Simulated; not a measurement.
Born–Oppenheimer molecular dynamics of a periodic cell of 23 atoms, Cs$_{3}$Ga$_{4}$Cl$_{16}$ (host CsGaCl4, host structure Pnma, one Cs atom removed), cell charge -1. It goes on from the last frame of an earlier run, with new velocities.

Theory: DFT PBE, scalar-relativistic, plane waves, PAW. Settings: accuracy low, cutoff 420 eV, k mesh 1x1x1, fermi-dirac smearing 0.05 eV, no spin polarisation.

| Item | Value |
| --- | --- |
| ensemble | NVE (velocity Verlet) |
| time step | 2 fs |
| steps asked | 400 |
| starting velocities drawn for | 1170 K |
| seed | 549342 |

Frames 20 fs apart, positions in Å, forces in eV/Å.

Velocities at 0.0 fs (Å/ps):

```
Cs -6.55 -1.18 -0.65
Cs -0.25 0.34 -1.07
Cs -0.40 -1.12 4.02
Ga 7.07 -1.23 -5.10
Ga -1.07 3.05 4.68
Ga -4.37 5.18 -3.08
Ga 0.96 2.90 0.65
Cl 0.45 -10.29 3.61
Cl -2.26 -0.71 -5.47
Cl -2.61 -1.18 4.90
Cl 7.04 -3.57 -4.11
Cl 9.54 10.00 -0.85
Cl -5.11 2.12 11.20
Cl 6.10 1.58 -0.95
Cl 5.98 -6.54 -3.76
Cl 0.20 -5.90 -5.59
Cl -0.16 4.67 -5.87
Cl 0.52 3.48 3.37
Cl -1.02 -3.58 7.52
Cl 0.85 -0.15 -6.20
Cl -2.15 -6.29 -8.90
Cl -1.19 3.71 7.27
Cl 5.74 0.51 0.82
```

```xyz
23
Lattice="12.0437 0.0000 0.0000 0.0000 7.2507 0.0000 0.0000 0.0000 9.6577" Properties=species:S:1:pos:R:3:forces:R:3 time_fs=0.0 energy_less_start_eV=0.000 T=1170
Cs 3.603 5.733 6.494 0.01 -0.13 0.09
Cs 9.722 5.690 7.483 -0.29 0.53 0.38
Cs 8.090 1.192 2.230 -0.08 0.01 1.02
Ga 11.263 4.723 3.295 1.34 2.48 -0.65
Ga 7.020 2.091 7.926 0.08 -1.02 -0.12
Ga 0.974 1.874 7.553 0.47 1.66 -1.68
Ga 5.074 5.715 1.639 -0.23 -0.07 0.11
Cl 2.905 1.860 6.345 -0.52 0.28 0.23
Cl 3.128 5.948 0.657 0.58 -0.33 -0.01
Cl 5.176 2.091 9.027 -0.19 -0.45 0.13
Cl 5.642 3.611 2.030 -0.19 0.32 0.77
Cl 6.822 6.119 0.266 -0.29 0.31 0.32
Cl 1.200 6.006 3.793 -0.94 -0.72 -0.12
Cl 11.706 0.748 6.303 -0.74 -0.56 -0.51
Cl 0.155 4.035 7.450 1.14 -1.06 0.30
Cl 4.881 7.008 3.509 0.42 -0.38 -0.66
Cl 7.000 4.139 7.230 0.03 -0.08 -0.52
Cl 11.016 5.327 1.158 -0.05 -0.42 0.24
Cl 11.628 2.846 4.080 -0.18 -1.14 -0.08
Cl 9.549 5.809 4.193 -0.35 -0.04 -0.01
Cl 1.164 0.897 9.344 0.04 -0.39 1.73
Cl 6.774 0.449 6.364 0.32 0.70 0.12
Cl 8.988 1.583 9.029 -0.38 0.50 -1.06
23
Lattice="12.0437 0.0000 0.0000 0.0000 7.2507 0.0000 0.0000 0.0000 9.6577" Properties=species:S:1:pos:R:3:forces:R:3 time_fs=20.0 energy_less_start_eV=0.453 T=1011
Cs 3.473 5.707 6.482 0.20 -0.20 0.17
Cs 9.715 5.704 7.466 0.06 0.36 0.20
Cs 8.082 1.171 2.325 0.24 0.24 0.81
Ga 11.434 4.747 3.198 0.14 0.17 1.64
Ga 7.000 2.135 8.017 0.02 0.08 0.04
Ga 0.913 1.998 7.464 1.85 -3.12 0.32
Ga 5.092 5.756 1.636 0.37 -1.56 -1.96
Cl 2.893 1.677 6.424 -0.06 0.60 -0.09
Cl 3.129 5.913 0.555 1.07 -0.41 0.31
Cl 5.123 2.046 9.122 0.25 -0.20 -0.31
Cl 5.769 3.580 1.986 -0.33 1.23 0.61
Cl 6.978 6.322 0.275 -1.07 -0.39 0.55
Cl 1.059 6.011 4.003 -0.01 -0.45 -0.37
Cl 11.770 0.732 6.246 -1.13 -0.98 -0.49
Cl 0.312 3.901 7.392 -0.51 3.13 0.29
Cl 4.904 6.887 3.389 0.14 0.76 1.11
Cl 6.995 4.205 7.097 -0.16 -1.04 0.14
Cl 11.027 5.376 1.214 0.08 -0.20 -1.13
Cl 11.592 2.756 4.203 -0.35 1.00 -1.25
Cl 9.554 5.798 4.071 -0.02 -0.30 0.15
Cl 1.120 0.760 9.244 -0.24 0.48 0.40
Cl 6.766 0.554 6.506 0.18 0.13 -0.51
Cl 9.074 1.625 8.993 -0.71 0.66 -0.65
23
Lattice="12.0437 0.0000 0.0000 0.0000 7.2507 0.0000 0.0000 0.0000 9.6577" Properties=species:S:1:pos:R:3:forces:R:3 time_fs=40.0 energy_less_start_eV=0.376 T=1038
Cs 3.349 5.675 6.476 0.47 -0.32 0.16
Cs 9.708 5.728 7.455 -0.13 0.18 0.14
Cs 8.081 1.156 2.443 0.43 0.45 0.75
Ga 11.605 4.786 3.172 -2.15 -1.01 0.44
Ga 6.982 2.179 8.110 -0.01 0.52 -0.09
Ga 0.936 1.984 7.380 -0.08 -2.12 0.42
Ga 5.130 5.724 1.542 0.88 -0.63 -0.89
Cl 2.875 1.556 6.493 0.51 0.72 -0.45
Cl 3.235 5.836 0.482 0.33 -0.26 -0.01
Cl 5.093 1.981 9.190 0.23 0.10 -0.17
Cl 5.862 3.670 2.008 -0.17 0.60 0.42
Cl 7.024 6.486 0.338 -1.04 -0.79 0.10
Cl 0.926 5.975 4.181 1.58 0.58 0.05
Cl 11.721 0.628 6.144 -0.38 0.32 0.48
Cl 0.441 4.032 7.368 0.04 0.71 0.31
Cl 4.944 6.832 3.365 0.03 0.49 0.69
Cl 6.973 4.170 6.977 -0.21 -0.84 0.44
Cl 11.050 5.399 1.169 0.44 -0.38 -0.54
Cl 11.523 2.754 4.202 -0.04 1.14 -1.37
Cl 9.554 5.757 3.964 0.10 -0.32 0.24
Cl 1.052 0.668 9.202 -0.31 0.84 -0.09
Cl 6.777 0.672 6.593 0.02 -0.55 -1.02
Cl 9.087 1.736 8.887 -0.54 0.57 0.00
23
Lattice="12.0437 0.0000 0.0000 0.0000 7.2507 0.0000 0.0000 0.0000 9.6577" Properties=species:S:1:pos:R:3:forces:R:3 time_fs=60.0 energy_less_start_eV=0.605 T=957
Cs 3.239 5.635 6.474 1.02 -0.30 0.09
Cs 9.697 5.757 7.449 -0.39 -0.07 0.17
Cs 8.092 1.154 2.583 0.32 0.44 0.66
Ga 11.672 4.785 3.174 -1.89 0.90 -0.59
Ga 6.961 2.246 8.193 -0.46 -0.30 -0.95
Ga 0.963 1.847 7.319 -1.07 0.44 0.17
Ga 5.213 5.662 1.401 0.43 1.27 1.19
Cl 2.910 1.514 6.515 0.64 0.73 -0.58
Cl 3.371 5.732 0.405 -0.81 -0.09 -0.51
Cl 5.087 1.925 9.240 0.09 0.32 0.08
Cl 5.942 3.813 2.080 0.40 -1.15 0.61
Cl 6.966 6.570 0.411 0.00 -0.48 -0.60
Cl 0.938 5.983 4.348 0.88 -0.09 -0.97
Cl 11.626 0.554 6.086 -0.08 1.33 0.59
Cl 0.562 4.263 7.376 0.10 -2.06 0.24
Cl 4.987 6.829 3.412 0.03 -0.18 -0.58
Cl 6.929 4.050 6.900 -0.20 0.15 0.30
Cl 11.119 5.381 1.066 0.72 -0.50 0.47
Cl 11.448 2.860 4.062 0.15 -0.57 -0.46
Cl 9.564 5.681 3.883 0.13 -0.15 0.23
Cl 0.953 0.662 9.157 -0.16 0.52 0.35
Cl 6.793 0.739 6.580 0.01 -0.44 -0.52
Cl 9.047 1.909 8.781 0.15 0.27 0.62
23
Lattice="12.0437 0.0000 0.0000 0.0000 7.2507 0.0000 0.0000 0.0000 9.6577" Properties=species:S:1:pos:R:3:forces:R:3 time_fs=80.0 energy_less_start_eV=0.789 T=893
Cs 3.159 5.586 6.475 1.77 -0.04 0.10
Cs 9.676 5.784 7.447 -0.40 -0.26 0.20
Cs 8.112 1.165 2.742 0.13 0.32 0.45
Ga 11.638 4.831 3.147 -0.55 1.98 -0.34
Ga 6.917 2.296 8.228 -0.48 -1.16 -1.17
Ga 0.943 1.729 7.266 0.27 1.19 -0.13
Ga 5.311 5.653 1.321 -1.37 0.22 2.08
Cl 3.000 1.549 6.480 -0.48 0.52 -0.13
Cl 3.439 5.615 0.282 -0.22 -0.11 -0.05
Cl 5.090 1.904 9.297 0.00 0.40 0.15
Cl 6.056 3.855 2.212 0.24 -0.78 0.25
Cl 6.916 6.608 0.417 1.56 0.35 -1.25
Cl 1.044 5.985 4.412 -0.37 -0.58 -1.79
Cl 11.520 0.613 6.086 -0.16 1.05 0.00
Cl 0.686 4.289 7.412 -0.70 -2.28 0.28
Cl 5.033 6.812 3.405 -0.03 -0.22 -0.83
Cl 6.863 3.946 6.853 -0.26 1.14 -0.15
Cl 11.263 5.311 1.004 0.55 -0.26 0.39
Cl 11.388 2.905 3.869 0.25 -1.71 0.11
Cl 9.585 5.592 3.827 -0.20 0.26 0.31
Cl 0.835 0.712 9.149 -0.01 0.21 0.64
Cl 6.810 0.758 6.509 0.11 -0.26 0.08
Cl 9.019 2.111 8.739 0.35 0.03 0.80
23
Lattice="12.0437 0.0000 0.0000 0.0000 7.2507 0.0000 0.0000 0.0000 9.6577" Properties=species:S:1:pos:R:3:forces:R:3 time_fs=100.0 energy_less_start_eV=-0.310 T=1279
Cs 3.128 5.535 6.478 1.56 0.12 0.08
Cs 9.643 5.804 7.452 -0.25 -0.30 0.22
Cs 8.136 1.185 2.914 0.10 0.24 0.18
Ga 11.571 4.965 3.105 0.11 -0.83 0.41
Ga 6.851 2.288 8.198 0.41 -0.81 -1.13
Ga 0.933 1.674 7.213 0.84 1.39 0.66
Ga 5.351 5.663 1.345 -0.33 -0.30 0.99
Cl 3.046 1.637 6.428 -0.85 -0.02 0.03
Cl 3.483 5.488 0.154 0.61 -0.03 0.59
Cl 5.093 1.924 9.369 -0.06 0.37 0.05
Cl 6.195 3.817 2.369 -0.21 0.38 -0.48
Cl 7.004 6.665 0.306 0.34 -0.46 -0.19
Cl 1.119 5.933 4.296 -0.49 -0.14 -1.12
Cl 11.394 0.781 6.087 -0.25 0.18 -0.40
Cl 0.742 4.074 7.475 -0.80 -1.57 0.09
Cl 5.075 6.774 3.313 -0.21 0.04 -0.48
Cl 6.769 3.953 6.796 -0.31 0.81 0.03
Cl 11.466 5.215 0.978 0.24 0.07 -0.33
Cl 11.356 2.800 3.676 0.41 0.35 -0.41
Cl 9.582 5.529 3.806 -0.72 0.52 0.47
Cl 0.717 0.788 9.200 0.19 0.16 -0.06
Cl 6.839 0.748 6.445 0.14 -0.10 0.33
Cl 9.019 2.317 8.778 -0.47 -0.08 0.45
23
Lattice="12.0437 0.0000 0.0000 0.0000 7.2507 0.0000 0.0000 0.0000 9.6577" Properties=species:S:1:pos:R:3:forces:R:3 time_fs=120.0 energy_less_start_eV=-0.320 T=1282
Cs 3.141 5.488 6.484 0.79 0.04 0.03
Cs 9.603 5.816 7.463 -0.06 -0.23 0.23
Cs 8.163 1.212 3.091 0.14 0.24 -0.09
Ga 11.503 5.062 3.076 -0.46 -2.09 -0.53
Ga 6.804 2.239 8.110 0.58 0.20 -0.46
Ga 0.960 1.683 7.191 -0.22 -1.39 0.53
Ga 5.371 5.652 1.417 0.87 -1.07 -1.40
Cl 3.010 1.724 6.375 -0.16 -0.52 -0.23
Cl 3.588 5.358 0.087 0.70 0.09 0.81
Cl 5.094 1.984 9.443 0.30 0.23 -0.38
Cl 6.314 3.812 2.478 -0.38 0.67 -0.66
Cl 7.135 6.679 0.171 -0.62 -0.82 0.73
Cl 1.152 5.868 4.064 0.46 0.44 0.14
Cl 11.249 0.973 6.053 0.33 -0.20 0.01
Cl 0.713 3.716 7.551 -0.67 2.31 0.24
Cl 5.092 6.748 3.182 -0.54 1.06 1.10
Cl 6.642 4.043 6.744 -0.28 -0.10 0.38
Cl 11.694 5.124 0.926 -0.13 0.22 -0.12
Cl 11.366 2.717 3.444 0.21 1.10 -0.33
Cl 9.510 5.518 3.833 -0.31 0.30 0.28
Cl 0.619 0.878 9.247 0.38 -0.23 -0.52
Cl 6.882 0.728 6.414 0.08 0.00 0.23
Cl 8.971 2.515 8.866 -0.99 -0.26 -0.01
23
Lattice="12.0437 0.0000 0.0000 0.0000 7.2507 0.0000 0.0000 0.0000 9.6577" Properties=species:S:1:pos:R:3:forces:R:3 time_fs=140.0 energy_less_start_eV=-0.121 T=1212
Cs 3.178 5.442 6.491 0.38 -0.03 -0.03
Cs 9.562 5.821 7.480 0.14 -0.20 0.20
Cs 8.194 1.246 3.265 0.05 0.30 -0.30
Ga 11.415 5.052 3.023 0.05 -1.56 -0.79
Ga 6.786 2.200 7.998 0.12 1.14 0.64
Ga 0.980 1.623 7.196 -0.89 -1.36 0.07
Ga 5.435 5.591 1.429 1.22 -0.26 -0.71
Cl 2.954 1.758 6.298 0.17 -0.63 -0.35
Cl 3.761 5.237 0.102 -0.03 0.09 0.32
Cl 5.127 2.067 9.476 0.56 -0.08 -0.76
Cl 6.393 3.875 2.520 -0.23 0.31 -0.39
Cl 7.206 6.609 0.109 -0.77 -0.60 0.94
Cl 1.220 5.843 3.836 0.06 0.30 0.40
Cl 11.135 1.145 6.017 0.59 -0.41 0.15
Cl 0.608 3.595 7.655 -0.46 3.23 0.12
Cl 5.055 6.823 3.146 -0.36 0.67 0.47
Cl 6.486 4.126 6.729 -0.14 -0.60 0.34
Cl 11.907 5.058 0.862 -0.60 0.42 0.24
Cl 11.398 2.745 3.180 -0.07 0.71 0.09
Cl 9.408 5.538 3.889 0.53 -0.04 -0.07
Cl 0.561 0.941 9.246 0.42 -0.82 -0.21
Cl 6.934 0.705 6.405 0.05 -0.18 -0.10
Cl 8.822 2.684 8.954 -0.79 -0.42 -0.28
23
Lattice="12.0437 0.0000 0.0000 0.0000 7.2507 0.0000 0.0000 0.0000 9.6577" Properties=species:S:1:pos:R:3:forces:R:3 time_fs=160.0 energy_less_start_eV=0.176 T=1108
Cs 3.226 5.395 6.497 0.08 -0.02 -0.09
Cs 9.524 5.820 7.503 0.30 -0.22 0.14
Cs 8.227 1.289 3.431 -0.06 0.32 -0.47
Ga 11.333 4.963 2.929 1.11 0.71 -0.40
Ga 6.774 2.220 7.915 -0.34 1.07 0.46
Ga 0.954 1.500 7.204 -0.97 2.11 -0.07
Ga 5.563 5.521 1.403 0.41 1.60 0.58
Cl 2.905 1.725 6.189 -0.53 -0.50 0.08
Cl 3.926 5.125 0.150 -0.98 0.05 -0.30
Cl 5.213 2.141 9.433 0.04 -0.51 -0.44
Cl 6.452 3.963 2.526 0.35 -0.79 0.51
Cl 7.198 6.476 0.144 -0.23 -0.06 0.55
Cl 1.291 5.849 3.652 -0.78 -0.06 0.49
Cl 11.084 1.274 5.996 0.60 -0.44 0.15
Cl 0.461 3.790 7.764 0.45 -0.30 -0.92
Cl 4.983 6.966 3.159 0.20 -0.37 -0.68
Cl 6.316 4.148 6.749 0.13 -0.57 0.00
Cl 12.056 5.040 0.820 -0.96 0.71 0.11
Cl 11.422 2.836 2.926 -0.31 -1.26 0.56
Cl 9.358 5.555 3.939 0.91 -0.26 -0.30
Cl 0.548 0.921 9.222 0.35 -0.79 0.12
Cl 6.991 0.665 6.391 0.00 -0.07 0.07
Cl 8.594 2.810 9.017 0.24 -0.35 -0.14
```

Of the whole run (800 fs, mean temperature of the second half 1074 K): The conserved energy stayed within 0.11 meV per atom of its start (net change 0.025 meV per atom), so the integration is sound. A run of 0.8 ps of so small a system gives no equilibrium averages. Limits of this set-up: coarse k mesh, low accuracy level, charged cell in a uniform background, uncorrected.

Time of the run: 18 min on 2 threads of Arm Neoverse V1 (shared host), peak memory 0.83 GiB.
